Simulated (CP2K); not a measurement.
# CH3AlOS (SMILES O=C[S][AlH2]) at PM6

What is the vertical singlet–triplet gap of CH3AlOS at PM6? 

Program for the calculation: CP2K 2026.2.

3 further runs of the same task are left out: 2 that didn't finish, 1 set aside as unsound or not needed.

## Step 1: The system as given

CH3AlOS: 7 atoms, total charge 0, spin state singlet. SMILES: `O=C[S][AlH2]`. Geometry: a rough force-field guess. This is one conformer, not always the lowest.

Bond lengths: O1–C2 1.253 Å, C2–S3 1.821 Å, S3–Al4 2.259 Å, C2–H5 1.098 Å, Al4–H6 1.629 Å, Al4–H7 1.579 Å. Angles: O1–C2–S3 121.9°, C2–S3–Al4 90.4°, O1–C2–H5 118.6°, S3–C2–H5 119.4°, S3–Al4–H6 119.4°, S3–Al4–H7 121.1°, H6–Al4–H7 119.2°.

## Step 2: A single-point energy at PM6

run.inp reads:

```
&global
  project_name run
  run_type ENERGY
  print_level MEDIUM
&end global

&force_eval
  method QUICKSTEP
  &dft
    ! Quickstep
    &qs
      method PM6
      eps_default 1.0E-10
      &se
        &coulomb
          cutoff [angstrom] 50
          rc_range [angstrom] 0
        &end coulomb
        &exchange
          cutoff [angstrom] 50
          rc_range [angstrom] 0
        &end exchange
      &end se
    &end qs
    &poisson
      periodic NONE
      poisson_solver ANALYTIC
    &end poisson
    ! SCF settings
    &scf
      scf_guess ATOMIC
      eps_scf 1.0E-07
      max_scf 50
      &ot
        minimizer CG
        preconditioner FULL_ALL
      &end ot
      &outer_scf
        eps_scf 1.0E-07
        max_scf 10
      &end outer_scf
    &end scf
    ! extra output
    &print
      &moments
        periodic F
        reference COM
        max_moment 1
      &end moments
      &mo_cubes
        nlumo 1
        nhomo -1
        write_cube F
      &end mo_cubes
      &hirshfeld OFF
      &end hirshfeld
    &end print
  &end dft
  ! structure
  &subsys
    ! vacuum box
    &cell
      abc 15.6 15.4 14.5
      periodic NONE
    &end cell
    &coord
      SCALED T
      O    0.58325962   0.38956494   0.58190690
      C    0.56359936   0.40848052   0.50057586
      S    0.45454167   0.39688312   0.45745862
      Al   0.42824679   0.53809740   0.48863793
      H    0.61456731   0.42929870   0.45327931
      H    0.38543269   0.56459091   0.58718966
      H    0.44149679   0.61043506   0.41281034
    &end coord
  &end subsys
&end force_eval
```

Started as:

```
$ OMP_NUM_THREADS=1 cp2k.psmp run.inp > run.out
```

Log:

```text
CP2K| version string:                                       CP2K version 2026.2
[...]
 GLOBAL| Method name                                                        CP2K
[...]
 GLOBAL| Run type                                                         ENERGY
[...]
                             - Atoms:                                          7
[...]
                             - Spherical basis functions:                     29
[...]
 Number of electrons:                                                         22
[...]
     1 OT CG       0.15E+00    0.0     0.26294432       -21.1152327613 -2.11E+01
[...]
     7 OT CG       0.46E+00    0.0     0.00000008       -24.9150151469 -1.52E-12
  *** SCF run converged in     7 steps ***
  Core-core repulsion energy [eV]:                           1045.98219765313161
  Core Hamiltonian energy [eV]:                             -1083.11355743871491
  Two-electron integral energy [eV]:                        -1281.68136233792484
  Electronic energy [eV]:                                   -1723.95423860767733
  Total energy [eV]:                                         -677.97204095454572
  Atomic reference energy [eV]:                               678.97238797256773
  Heat of formation [kcal/mol]:                                23.06855208531253
[...]
 SE_DIPOLE| Moment [Debye]          0.13541722      -2.83848553       1.71734271
 SE_DIPOLE| Derivative [a.u.]       0.00000000       0.00000000       0.00000000
 *** WARNING in qs_scf_post_se.F:140 :: Printing of MO cube files not ***
 *** implemented for Semi-Empirical method.                           ***
 ENERGY| Total FORCE_EVAL ( QS ) energy [hartree]            -24.915015146912328
[...]
```

Run time: 2.1 s. Hardware: 1 thread of Intel Xeon Platinum 8375C at 2.90GHz (Ice Lake), shared host; peak memory 0.18 GiB.

## Step 3: The triplet at the same level

job.inp reads:

```
&GLOBAL
 PROJECT_NAME job
 RUN_TYPE ENERGY
 PRINT_LEVEL MEDIUM
&END GLOBAL

&FORCE_EVAL
 METHOD Quickstep
 &DFT
  MULTIPLICITY 3
  SPIN_POLARIZED T
  &QS
   METHOD PM6
   EPS_DEFAULT 1.0E-10
   &SE
    &COULOMB
     CUTOFF [angstrom] 50
     RC_RANGE [angstrom] 0
    &END COULOMB
    &EXCHANGE
     CUTOFF [angstrom] 50
     RC_RANGE [angstrom] 0
    &END EXCHANGE
   &END SE
  &END QS
  &POISSON
   PERIODIC NONE
   POISSON_SOLVER ANALYTIC
  &END POISSON
  &SCF
   SCF_GUESS ATOMIC
   EPS_SCF 1.0E-07
   MAX_SCF 40
   &OT
    MINIMIZER DIIS
    PRECONDITIONER FULL_ALL
   &END OT
   &OUTER_SCF
    EPS_SCF 1.0E-07
    MAX_SCF 5
   &END OUTER_SCF
  &END SCF
  &PRINT
   &MOMENTS
    PERIODIC F
    REFERENCE COM
    MAX_MOMENT 1
   &END MOMENTS
   &MO_CUBES
    NLUMO 5
    NHOMO -1
    WRITE_CUBE F
   &END MO_CUBES
   &HIRSHFELD OFF
   &END HIRSHFELD
  &END PRINT
 &END DFT
 &SUBSYS
  &CELL
   ABC 15.6 15.4 14.5
   PERIODIC NONE
  &END CELL
  &COORD
   SCALED T
   O    0.58325962   0.38956494   0.58190690
   C    0.56359936   0.40848052   0.50057586
   S    0.45454167   0.39688312   0.45745862
   Al   0.42824679   0.53809740   0.48863793
   H    0.61456731   0.42929870   0.45327931
   H    0.38543269   0.56459091   0.58718966
   H    0.44149679   0.61043506   0.41281034
  &END COORD
 &END SUBSYS
&END FORCE_EVAL
```

Started as:

```
$ OMP_NUM_THREADS=1 cp2k.psmp job.inp > job.out
```

Log:

```text
CP2K| version string:                                       CP2K version 2026.2
[...]
 GLOBAL| Method name                                                        CP2K
[...]
 GLOBAL| Run type                                                         ENERGY
[...]
                             - Atoms:                                          7
[...]
                             - Spherical basis functions:                     29
[...]
 Number of electrons:                                                         12
[...]
     1 OT DIIS     0.15E+00    0.0     0.12640915       -21.1947222184 -2.12E+01
[...]
    29 OT DIIS     0.15E+00    0.0     0.00000008       -24.8545190291 -9.22E-12
  *** SCF run converged in    29 steps ***
  Core-core repulsion energy [eV]:                           1045.98219765313161
  Core Hamiltonian energy [eV]:                             -1071.89019976144982
  Two-electron integral energy [eV]:                        -1300.83571152572199
  Electronic energy [eV]:                                   -1722.30805552431070
  Total energy [eV]:                                         -676.32585787117932
  Atomic reference energy [eV]:                               678.97238797256773
  Heat of formation [kcal/mol]:                                61.03043882705991
[...]
 SE_DIPOLE| Moment [Debye]         -0.24087961      -2.20011570       0.32237980
 SE_DIPOLE| Derivative [a.u.]       0.00000000       0.00000000       0.00000000
 *** WARNING in qs_scf_post_se.F:140 :: Printing of MO cube files not ***
 *** implemented for Semi-Empirical method.                           ***
 ENERGY| Total FORCE_EVAL ( QS ) energy [hartree]            -24.854519029109419
[...]
```

Wall time 2.5 s (1 thread of Intel Xeon Platinum 8375C at 2.90GHz (Ice Lake), shared host); peak memory 0.19 GiB.

## Step 4: Outcome

At PM6:

| quantity | value |
| --- | --- |
| singlet: total energy | -24.91502 Eh |
| singlet: dipole moment | 3.32 D |
| singlet: heat of formation | 23.1 kcal/mol |
| triplet: total energy | -24.85452 Eh |
| triplet: dipole moment | 2.24 D |
| triplet: heat of formation | 61.0 kcal/mol |
| vertical energy of the triplet above the singlet | 1.646 eV |

In words: At this shape the triplet lies 1.65 eV (159 kJ/mol) above the singlet.
